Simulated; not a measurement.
**CsC: from a guess to a relaxed structure**

Where does this trial cell of CsC go when cell and atoms are let free?

Program: an electronic-structure code. Level of theory: DFT PBE, scalar-relativistic, plane waves, PAW. These are calculated values, not measurements.

**1. The system as given**

The structure is trigonal, space group P3m1 (No. 156). Conventional cell: a = 4.104 Å, b = 4.104 Å, c = 4.410 Å, α = 90.00°, β = 90.00°, γ = 120.00°. Cs (site symmetry 3m) has 3 C at 2.48 Å as nearest neighbours. C (site symmetry 3m) is surrounded by 3 Cs at 2.48 Å.

As a file:

```cif
data_structure
_symmetry_space_group_name_H-M 'P3m1'
_symmetry_Int_Tables_number 156
_cell_length_a 4.1044
_cell_length_b 4.1044
_cell_length_c 4.4096
_cell_angle_alpha 90.000
_cell_angle_beta 90.000
_cell_angle_gamma 120.000
_cell_volume 64.33
loop_
_atom_site_label
_atom_site_type_symbol
_atom_site_symmetry_multiplicity
_atom_site_Wyckoff_symbol
_atom_site_fract_x
_atom_site_fract_y
_atom_site_fract_z
_atom_site_occupancy
Cs1 Cs 1 b 0.33333 0.66667 0.59663 1
C1 C 1 a 0.00000 0.00000 0.43135 1
```

A structure generator made this guess: random cell by space group and Wyckoff sites (P3m1, No. 156). Lengths come from tabulated atomic sizes and are only a guess.

**2. The guess as it stands, on a coarse mesh**

Contents of input.yaml:

```yaml
crystal:
  lattice:
    - [4.10437537, 0.0, 0.0]
    - [-2.05218769, 3.55449334, 0.0]
    - [0.0, 0.0, 4.40956963]
  atoms:
    - { symbol: Cs, position: [0.33333333, 0.66666667, 0.59662873] }
    - { symbol: C, position: [0.0, 0.0, 0.43134923] }
basis:
  ecutwfc: 420
kpoints:
  mp_grid: { grid: [6, 6, 4] }
hamiltonian:
  xc: pbe
scf:
  occupations: { method: gaussian, width: 0.1 }
  lower_state_search: "off"
output:
  forces: true
  stress: true
  eigenvalues: true
```

Command:

```bash
$ dft run input.yaml --threads 1 --pin off --max-ram 2048MiB --backend cpu --events-out ev --progress --plain --runs-dir out
```

What it wrote (excerpt; [...] marks lines left out):

```text
Warning: RAYON_NUM_THREADS=1 ignored (pool sized by the plan → 1); use --threads N
[...]
Pseudopotentials: kind: paw
Pseudopotential: Cs, paw, valence charge 9, recommended cutoff 420 eV (normal), Cs.paw
Pseudopotential: C, paw, valence charge 4, recommended cutoff 420 eV (normal), C.paw
Functional definition: PBE
[...]
Crystal: 2 atoms, lattice volume = 64.331 Å³
Basis set: ecut = 420 eV, 1239 PW (Γ), exchange–correlation on 60×60×60 points (8 copies of the dense FFT grid, shifted against one another)
Bands: 11, of which v1, the nominal top of the filled ones, is band 7 counted from 1 (6 counted from 0)
Symmetry: 6 space group operations
Space group: P3m1 (ITA 156), of the structure as read, at distance tolerance 4.0e-5 Å
k-points: 24 of 144 (time reversal used)
[...]
SCF iter   1: F=—  HF=-5915.261856 eV  |F-HF|=—  |Δ(HF+E_count)|=         —  Δρ=1.15e-2  dr2=7.11e-2  ethr=1.77e-3  ⟨swp⟩=6.5  Hψ=1935  notcnv=0
[...]
SCF iter   7: F=-5915.250781 eV  HF=-5915.250781 eV  |F-HF|=9.58e-10  |Δ(HF+E_count)|=   7.88e-8  Δρ=2.02e-6  dr2=4.06e-9  ethr=4.47e-10  ⟨swp⟩=3.0  Hψ=941  notcnv=0
[...]
SCF converged after 7 iterations
Free energy (F): -5915.250781 eV
[...]
E sigma→0 (E₀):  -5915.247460 eV
Entropy (-TS):   -0.006643 eV (-3.321 meV/atom)
Fermi energy:    4.498752 eV
[...]
--- Forces (eV/Å), atoms counted from 1 ---
  atom   1  Cs    -0.00000000     0.00000000     0.37058324
  atom   2  C      0.00000000    -0.00000000    -0.37059177
[...]
--- Stress (GPa, compression-positive) ---
        6.685841       0.000000      -0.000000
        0.000000       6.685841       0.000000
       -0.000000       0.000000       0.325383
  P = ⅓ Tr σ = 4.5657 GPa (45.657 kbar)
--- Band table (eV; the first three rows and the last of 24) ---
  k-point 0: bands = ["-17.1179", "-4.8261", "-3.6022", "-3.6022", "-2.3929", "3.9008", "3.9008", "3.9697", "7.5116", "10.3742", "12.1356"]
[...]
```

Wall time 2.1 s (1 thread of Intel Xeon Platinum 8259CL at 2.50GHz (Skylake/Cascade Lake), shared host); peak memory 0.38 GiB.

From the probe: pressure 4.6 GPa, largest force 0.37 eV/Å, gap on this mesh none (metal). A guess like this is first relaxed loosely on the coarse mesh.

**3. A loose first relaxation**

input.yaml, as its differences from that of step 2:

```diff
@@ -21 +21,6 @@
   eigenvalues: true
+relax:
+  adjacent_minimum: "off"
+  f_tol: 0.04
+  max_steps: 70
+  cell: { stress_tol: 0.4 }
```

Command:

```bash
$ dft run input.yaml --threads 1 --pin off --max-ram 2048MiB --backend cpu --events-out ev --progress --plain --runs-dir out
```

What it wrote:

```text
Warning: RAYON_NUM_THREADS=1 ignored (pool sized by the plan → 1); use --threads N
Engine: dft, x86_64-unknown-linux-gnu
[... 4 set-up lines as earlier in the session ...]
  parameter kappa = 0.804
  parameter beta = 0.06672455060314922
  exchange = pbe_x(kappa = kappa, mu = beta*pi^2/3)
  correlation = pbe_c(beta = beta)
Crystal: 2 atoms, lattice volume = 64.331 Å³
Basis set: ecut = 420 eV, 1239 PW (Γ), exchange–correlation on 60×60×60 points (8 copies of the dense FFT grid, shifted against one another)
Bands: 11, of which v1, the nominal top of the filled ones, is band 7 counted from 1 (6 counted from 0)
[... 2 set-up lines as earlier in the session ...]
k-points: 24 of 144 (time reversal used)
Non-local potential: Cs, projectors of the file, l = 0: 3, l = 1: 2, l = 2: 2, l = 3: 2
Non-local potential: C, projectors of the file, l = 0: 2, l = 1: 2, l = 2: 1
PAW form: soft (Blöchl's): semilocal exchange-correlation on the pseudo side does not see the compensation charge
PAW one-centre angular grid: Cs, 194 points (default); XC on 64 Gauss nodes
PAW one-centre angular grid: C, 110 points (default); XC on 64 Gauss nodes
Initial density: superposition of atomic densities (neutral atoms: chi_scale 0, normalization atom), corrected by the library's trained network
Initial wavefunctions: pseudopotential atomic-orbital guess
Functional: x = pbe(κ = 0.804, μ = 0.2195149727645171), c = pbe(β = 0.06672455060314922)
SCF iter   1: F=—  HF=-5915.261856 eV  |F-HF|=—  |Δ(HF+E_count)|=         —  Δρ=1.15e-2  dr2=7.11e-2  ethr=1.77e-3  ⟨swp⟩=6.5  Hψ=1935  notcnv=0
preconditioner: auto → LDOS  [metal: Δε(μ)=0.094 eV  Ē_g=10.028 eV  σ=0.100 eV  W_gap=0.49  n_scr=8 (ndim 8)  ℏωp=15.4 eV  f_vac=0.038  D(μ)=1.08/eV (n_scr^D=2)  β→1.0]
SCF iter   2: F=—  HF=-5915.258492 eV  |F-HF|=—  |Δ(HF+E_count)|=   3.36e-3  Δρ=6.33e-3  dr2=3.01e-2  ethr=5.47e-4  ⟨swp⟩=2.8  Hψ=686  notcnv=0  defer=5
SCF iter   3: F=—  HF=-5915.250605 eV  |F-HF|=—  |Δ(HF+E_count)|=   7.89e-3  Δρ=1.13e-3  dr2=1.07e-3  ethr=2.31e-4  ⟨swp⟩=2.2  Hψ=429  notcnv=0  defer=5
SCF iter   4: F=—  HF=-5915.250782 eV  |F-HF|=—  |Δ(HF+E_count)|=   1.77e-4  Δρ=3.60e-4  dr2=1.11e-4  ethr=8.25e-6  ⟨swp⟩=2.0  Hψ=397  notcnv=0  defer=5
SCF iter   5: F=—  HF=-5915.250769 eV  |F-HF|=—  |Δ(HF+E_count)|=   1.26e-5  Δρ=5.16e-5  dr2=1.68e-6  ethr=8.57e-7  ⟨swp⟩=2.5  Hψ=405  notcnv=0  defer=5
SCF iter   6: F=—  HF=-5915.250781 eV  |F-HF|=—  |Δ(HF+E_count)|=   1.23e-5  Δρ=8.94e-6  dr2=5.81e-8  ethr=7.69e-10  ⟨swp⟩=5.5  Hψ=1592  notcnv=0
SCF iter   7: F=-5915.250781 eV  HF=-5915.250781 eV  |F-HF|=9.58e-10  |Δ(HF+E_count)|=   7.88e-8  Δρ=2.02e-6  dr2=4.06e-9  ethr=4.47e-10  ⟨swp⟩=3.0  Hψ=937  notcnv=0
SCF 1 converged in 7 iterations: F = -5915.250781 eV  dr2 = 4.06e-9
relax step   1: F+E_penalty+E_count = -5915.25078142 eV  Δ(F+E_penalty+E_count) = +0.000e0 eV  max|allowed force component| = 3.706e-1 eV/Å  Δτ_max = 0.0000 Å  P = +4.566 GPa  Ω = 64.331 Å³  (7 SCF iters, dr2 threshold 1.00e-7 eV, accepted)
Crystal: 2 atoms, lattice volume = 70.588 Å³
Basis set: ecut = 420 eV, 1353 PW (Γ), exchange–correlation on 60×60×60 points (8 copies of the dense FFT grid, shifted against one another)
Initial density: handed on by an earlier stage of this run
Initial wavefunctions: those handed on with the density
iter 1 solved again at ethr=1.20e-3 eV; its pass at ethr=3.10e-3 eV (dr2=1.56e-1 eV) is discarded
SCF iter   1: F=—  HF=-5915.502706 eV  |F-HF|=—  |Δ(HF+E_count)|=         —  Δρ=1.28e-2  dr2=1.57e-1  ethr=1.20e-3  ⟨swp⟩=1.0  Hψ=2250  notcnv=0
preconditioner: auto → LDOS  [insulator: Δε(μ)=0.148 eV  Ē_g=9.787 eV  σ=0.100 eV  W_gap=0.70  n_scr=8 (ndim 8)  ℏωp=14.7 eV  f_vac=0.072  D(μ)=1.26/eV (n_scr^D=8)  ε∞_Penn≈3.2  β→1.0]
SCF iter   2: F=—  HF=-5915.462135 eV  |F-HF|=—  |Δ(HF+E_count)|=   4.06e-2  Δρ=3.81e-3  dr2=9.13e-3  ethr=1.20e-3  ⟨swp⟩=2.2  Hψ=413  notcnv=0
SCF iter   3: F=—  HF=-5915.461435 eV  |F-HF|=—  |Δ(HF+E_count)|=   7.00e-4  Δρ=1.55e-3  dr2=1.22e-3  ethr=7.02e-5  ⟨swp⟩=2.5  Hψ=454  notcnv=0
SCF iter   4: F=—  HF=-5915.461280 eV  |F-HF|=—  |Δ(HF+E_count)|=   1.55e-4  Δρ=2.07e-4  dr2=2.81e-5  ethr=9.35e-6  ⟨swp⟩=2.1  Hψ=381  notcnv=0
SCF iter   5: F=—  HF=-5915.461281 eV  |F-HF|=—  |Δ(HF+E_count)|=   1.24e-6  Δρ=5.55e-5  dr2=2.99e-6  ethr=2.16e-7  ⟨swp⟩=2.0  Hψ=380  notcnv=0
SCF iter   6: F=-5915.461281 eV  HF=-5915.461281 eV  |F-HF|=4.85e-8  |Δ(HF+E_count)|=   2.63e-7  Δρ=1.51e-5  dr2=1.73e-7  ethr=1.54e-9  ⟨swp⟩=4.8  Hψ=1504  notcnv=0
SCF 2 converged in 6 iterations: F = -5915.461281 eV  dr2 = 1.73e-7
relax step   2: F+E_penalty+E_count = -5915.46128114 eV  Δ(F+E_penalty+E_count) = -2.105e-1 eV  max|allowed force component| = 1.509e-1 eV/Å  Δτ_max = 0.0452 Å  P = +1.987 GPa  Ω = 70.588 Å³  energy of the carried Pulay correction = -2.619e-3 eV  (6 SCF iters, dr2 threshold 2.00e-7 eV, accepted)
Crystal: 2 atoms, lattice volume = 75.724 Å³
Basis set: ecut = 420 eV, 1485 PW (Γ), exchange–correlation on 60×60×60 points (8 copies of the dense FFT grid, shifted against one another)
iter 1 solved again at ethr=5.65e-4 eV; its pass at ethr=3.10e-3 eV (dr2=7.34e-2 eV) is discarded
SCF iter   1: F=—  HF=-5915.573793 eV  |F-HF|=—  |Δ(HF+E_count)|=         —  Δρ=9.74e-3  dr2=7.41e-2  ethr=5.65e-4  ⟨swp⟩=1.0  Hψ=2253  notcnv=0
preconditioner: auto → LDOS  [metal: Δε(μ)=0.008 eV  Ē_g=9.617 eV  σ=0.100 eV  W_gap=0.04  n_scr=8 (ndim 8)  ℏωp=14.2 eV  f_vac=0.074  D(μ)=2.54/eV (n_scr^D=20)  β→1.0]
SCF iter   2: F=—  HF=-5915.559058 eV  |F-HF|=—  |Δ(HF+E_count)|=   1.47e-2  Δρ=4.75e-3  dr2=1.87e-2  ethr=5.65e-4  ⟨swp⟩=2.3  Hψ=381  notcnv=0
SCF iter   3: F=—  HF=-5915.556421 eV  |F-HF|=—  |Δ(HF+E_count)|=   2.64e-3  Δρ=2.19e-3  dr2=4.16e-3  ethr=1.44e-4  ⟨swp⟩=1.6  Hψ=297  notcnv=0
SCF iter   4: F=—  HF=-5915.555668 eV  |F-HF|=—  |Δ(HF+E_count)|=   7.53e-4  Δρ=3.39e-4  dr2=1.47e-4  ethr=3.20e-5  ⟨swp⟩=2.4  Hψ=358  notcnv=0
SCF iter   5: F=—  HF=-5915.555663 eV  |F-HF|=—  |Δ(HF+E_count)|=   4.76e-6  Δρ=9.55e-5  dr2=8.14e-6  ethr=1.13e-6  ⟨swp⟩=2.1  Hψ=417  notcnv=0
SCF iter   6: F=—  HF=-5915.555666 eV  |F-HF|=—  |Δ(HF+E_count)|=   2.66e-6  Δρ=1.96e-5  dr2=2.59e-7  ethr=6.26e-8  ⟨swp⟩=2.1  Hψ=406  notcnv=0
SCF iter   7: F=-5915.555666 eV  HF=-5915.555666 eV  |F-HF|=5.66e-9  |Δ(HF+E_count)|=   5.54e-7  Δρ=3.31e-6  dr2=1.29e-8  ethr=1.54e-9  ⟨swp⟩=6.4  Hψ=1445  notcnv=0
SCF 3 converged in 7 iterations: F = -5915.555666 eV  dr2 = 1.29e-8
relax step   3: F+E_penalty+E_count = -5915.55566613 eV  Δ(F+E_penalty+E_count) = -9.438e-2 eV  max|allowed force component| = 7.670e-2 eV/Å  Δτ_max = 0.0120 Å  P = +0.680 GPa  Ω = 75.724 Å³  energy of the carried Pulay correction = -4.595e-3 eV  (7 SCF iters, dr2 threshold 2.00e-7 eV, accepted)
[... 12 lines left out ...]
relax step   4: F+E_penalty+E_count = -5915.61566560 eV  Δ(F+E_penalty+E_count) = -6.000e-2 eV  max|allowed force component| = 6.727e-2 eV/Å  Δτ_max = 0.0393 Å  P = -0.163 GPa  Ω = 77.809 Å³  energy of the carried Pulay correction = -5.357e-3 eV  (7 SCF iters, dr2 threshold 2.00e-7 eV, accepted)
[... 13 lines left out ...]
relax step   5: F+E_penalty+E_count = -5915.71109450 eV  Δ(F+E_penalty+E_count) = -9.543e-2 eV  max|allowed force component| = 3.473e-1 eV/Å  Δτ_max = 0.1742 Å  P = -0.706 GPa  Ω = 75.159 Å³  energy of the carried Pulay correction = -4.385e-3 eV  (8 SCF iters, dr2 threshold 2.00e-7 eV, accepted)
[... 13 lines left out ...]
relax step   6: F+E_penalty+E_count = -5915.87033440 eV  Δ(F+E_penalty+E_count) = -1.592e-1 eV  max|allowed force component| = 3.720e-1 eV/Å  Δτ_max = 0.1996 Å  P = -1.099 GPa  Ω = 71.096 Å³  energy of the carried Pulay correction = -2.821e-3 eV  (8 SCF iters, dr2 threshold 2.00e-7 eV, accepted)
[... 12 lines left out ...]
relax step   7: F+E_penalty+E_count = -5915.98869319 eV  Δ(F+E_penalty+E_count) = -1.184e-1 eV  max|allowed force component| = 1.391e-1 eV/Å  Δτ_max = 0.1957 Å  P = -0.930 GPa  Ω = 67.399 Å³  energy of the carried Pulay correction = -1.315e-3 eV  (7 SCF iters, dr2 threshold 2.00e-7 eV, accepted)
[... 11 lines left out ...]
relax step   8: F+E_penalty+E_count = -5916.02545310 eV  Δ(F+E_penalty+E_count) = -3.676e-2 eV  max|allowed force component| = 6.438e-2 eV/Å  Δτ_max = 0.0475 Å  P = -0.473 GPa  Ω = 65.174 Å³  energy of the carried Pulay correction = -3.675e-4 eV  (6 SCF iters, dr2 threshold 2.00e-7 eV, accepted)
[... 10 lines left out ...]
relax step   9: F+E_penalty+E_count = -5916.03279691 eV  Δ(F+E_penalty+E_count) = -7.344e-3 eV  max|allowed force component| = 2.890e-3 eV/Å  Δτ_max = 0.0234 Å  P = -0.024 GPa  Ω = 62.862 Å³  energy of the carried Pulay correction = +6.522e-4 eV  (5 SCF iters, dr2 threshold 2.00e-7 eV, accepted)
Basis set: ecut = 420 eV, 1255 PW (Γ), exchange–correlation on 60×60×54 points (8 copies of the dense FFT grid, shifted against one another)
Initial wavefunctions: pseudopotential atomic-orbital guess (no wavefunctions were taken with the density)
iter 1 solved again at ethr=5.10e-6 eV; its pass at ethr=3.10e-3 eV (dr2=6.63e-4 eV) is discarded
SCF iter   1: F=—  HF=-5916.036545 eV  |F-HF|=—  |Δ(HF+E_count)|=         —  Δρ=2.58e-4  dr2=1.16e-5  ethr=5.10e-6  ⟨swp⟩=2.1  Hψ=2367  notcnv=0
eigensolver tolerance schedule: the retry pair's looser diagonalisation over-reported the residual by 56.03 of it (diagonalisation noise at 0.10 of the residual, at the tolerance the schedule requests for it); recorded, not acted on — ethr = c·dr2/N_el stays at c = 1.0e-1
preconditioner: auto → none  [metal: Δε(μ)=0.053 eV  Ē_g=9.913 eV  σ=0.100 eV  W_gap=0.29  n_scr=8 (ndim 8)  ℏωp=15.5 eV  f_vac=0.005  D(μ)=4.70/eV (n_scr^D=46)]
SCF iter   2: F=—  HF=-5916.036582 eV  |F-HF|=—  |Δ(HF+E_count)|=   3.70e-5  Δρ=1.19e-4  dr2=1.68e-6  ethr=8.95e-8  ⟨swp⟩=2.0  Hψ=408  notcnv=0
SCF iter   3: F=—  HF=-5916.036595 eV  |F-HF|=—  |Δ(HF+E_count)|=   1.29e-5  Δρ=6.07e-5  dr2=3.60e-7  ethr=1.30e-8  ⟨swp⟩=2.0  Hψ=405  notcnv=0
SCF iter   4: F=—  HF=-5916.036599 eV  |F-HF|=—  |Δ(HF+E_count)|=   4.05e-6  Δρ=1.22e-5  dr2=2.37e-8  ethr=2.77e-9  ⟨swp⟩=2.0  Hψ=409  notcnv=0
SCF iter   5: F=-5916.036599 eV  HF=-5916.036599 eV  |F-HF|=9.69e-10  |Δ(HF+E_count)|=   1.71e-7  Δρ=1.49e-6  dr2=5.39e-10  ethr=9.85e-12  ⟨swp⟩=3.0  Hψ=1048  notcnv=0
SCF 10 converged in 5 iterations: F = -5916.036599 eV  dr2 = 5.39e-10
relax step  10: F+E_penalty+E_count = -5916.03659946 eV  Δ(F+E_penalty+E_count) = -3.803e-3 eV  max|allowed force component| = 2.912e-3 eV/Å  Δτ_max = 0.0000 Å  P = +0.044 GPa  Ω = 62.862 Å³  stress off target by 1.31e-1 GPa  SCF on the basis re-selected at this cell (its energy is not comparable with the rows above)  (5 SCF iters)
basis re-selected at this cell: Δ(F+E_penalty+E_count) = -3.803e-3 eV, ΔP = +0.068 GPa vs the last step (what re-selecting the basis moved, of the pressure what is left beyond the Pulay correction that the steps carried, after the strain that the cell walked since its last selection, with what the two solves' SCF thresholds leave and, on support functions, any second-order correction that the steps lacked; it is no measure of the basis error at this ecutwfc). The dense FFT grid was sized anew with the basis: this SCF ran on 30×30×27 points, the steps before it on 30×30×30, so part of this shift can come from that change (see relax.cell in the input reference). This SCF's stress stands 1.31e-1 GPa from its target on what of the cell is left free (relax.cell.stress_tol is 4.00e-1 GPa) and its largest allowed force component is 2.91e-3 eV/Å (relax.f_tol is 4.00e-2 eV/Å): within both
SCF converged after 5 iterations
Free energy (F): -5916.036599 eV
Harris-Foulkes:  -5916.036599 eV  (|F-HF|=9.69e-10)
Internal energy: -5916.013121 eV  (E = F + TS)
E sigma→0 (E₀):  -5916.024860 eV
Entropy (-TS):   -0.023479 eV (-11.739 meV/atom)
Fermi energy:    4.616114 eV
--- Per-component energies (eV) ---
  E_band       = -47.572450
  E_kinetic    = 219.737718
  E_local      = -320.710895  (includes V_loc(G=0)·N_el)
  E_nonlocal   = 58.871255
  E_hartree    = 100.344814
  E_xc         = -218.562790
  E_vxc        = -180.897695  (∫ρ·V_xc dr)
  E_paw        = -5164.310099  (= ΣΔE_a)
  E_vpaw       = -25.262400  (= ΣTr[D̂ρ^β])
  E_aug_tail   = 0.000001  (compensation charges beyond the density's cutoff)
  E_ewald      = -591.383125
  E_smearing   = -0.023479  (= −TS)
  E_closure    = 0.000000  (closes the sum)
  Σ components = -5916.036599   (vs F -5916.036599, Δ=0.00e0)
--- Forces (eV/Å), atoms counted from 1 ---
  atom   1  Cs    -0.00000000     0.00000000     0.00291187
  atom   2  C     -0.00000000     0.00000000    -0.00291130
  max |Σ_I F_I| component: 5.73e-7 eV/Å
--- Stress (GPa, compression-positive) ---
        0.130542       0.000000       0.000000
        0.000000       0.130542      -0.000000
       -0.000000      -0.000000      -0.128981
  P = ⅓ Tr σ = 0.0440 GPa (0.440 kbar)
--- Band table (eV; the first three rows and the last of 24) ---
  k-point 0: bands = ["-16.5994", "-3.8277", "-3.1230", "-3.1230", "-2.7384", "4.6370", "4.6370", "5.5757", "8.0726", "8.5487", "11.5531"]
  k-point 1: bands = ["-16.5030", "-4.7140", "-3.0030", "-3.0030", "-2.3199", "4.4143", "4.6848", "4.6848", "9.1691", "10.4355", "10.5756"]
  k-point 2: bands = ["-16.4022", "-5.3888", "-2.8758", "-2.8758", "-1.9941", "3.5225", "4.6934", "4.6934", "10.3606", "10.4759", "10.4759"]
  k-point 23: bands = ["-16.3192", "-4.2066", "-3.6338", "-3.5445", "-3.3760", "3.5587", "4.5058", "5.3458", "10.3517", "11.1546", "11.1986"]
--- Relaxed structure (9 steps of the walk, 9 accepted, 1 SCFs on fresh bases) ---
  F+E_penalty+E_count = -5916.03659946 eV   max|allowed force component| = 2.912e-3 eV/Å   (the final SCF, on the basis selected at the relaxed cell)
  cell:  # Å, volume = 62.8623 Å³
    - [4.388443336148021, 3.086546142074833e-9, 3.238022485315119e-18]
    - [-2.194221670747038, 3.8005034106294455, 3.238022488876646e-18]
    - [3.478796236236615e-18, 6.0254518445465735e-18, 3.7691102815791417]
  atoms:
    - { symbol: Cs, position: [0.33333333333333315, 0.6666666666666664, 0.7637481257488012] }
    - { symbol: C, position: [-1.8503717008154222e-17, -9.251858607474692e-18, 0.2642298342511985] }
```

Wall time 20 s (1 thread of Intel Xeon Platinum 8259CL at 2.50GHz (Skylake/Cascade Lake), shared host); peak memory 0.4 GiB.

The steps of the relaxation:

| step | energy from step 1 (eV/cell) | largest force component (eV/Å) | pressure (GPa) | volume (Å³) |
| --- | --- | --- | --- | --- |
| 1 | 0.0000 | 0.3706 | 4.57 | 64.33 |
| 2 | -0.2105 | 0.1509 | 1.99 | 70.59 |
| 3 | -0.3049 | 0.0767 | 0.68 | 75.72 |
| 4 | -0.3649 | 0.0673 | -0.16 | 77.81 |
| 5 | -0.4603 | 0.3473 | -0.71 | 75.16 |
| 6 | -0.6196 | 0.3720 | -1.10 | 71.10 |
| 7 | -0.7379 | 0.1391 | -0.93 | 67.40 |
| 8 | -0.7747 | 0.0644 | -0.47 | 65.17 |
| 9 | -0.7820 | 0.0029 | -0.02 | 62.86 |
| 10 | -0.7858 | 0.0029 | 0.04 | 62.86 |

Step 1 is the start. Step 10 repeats the geometry before it on a plane-wave basis chosen anew for that cell, so its energy need not be comparable with the rows above.

|  | before | after | change |
| --- | --- | --- | --- |
| a (Å) | 4.104 | 4.388 | +6.9 % |
| b (Å) | 4.104 | 4.388 | +6.9 % |
| c (Å) | 4.410 | 3.769 | -14.5 % |
| volume (Å³/atom) | 32.17 | 31.43 | -2.3 % |
| shortest distance (Å) | 2.479 | 3.157 | +27.3 % |
| space group (0.01 Å) | P3m1 | P-6m2 | changed |

The run keeps the 6 symmetry operations of the start, so it could not have lowered the symmetry.

(Continued in part 2 of 2.)
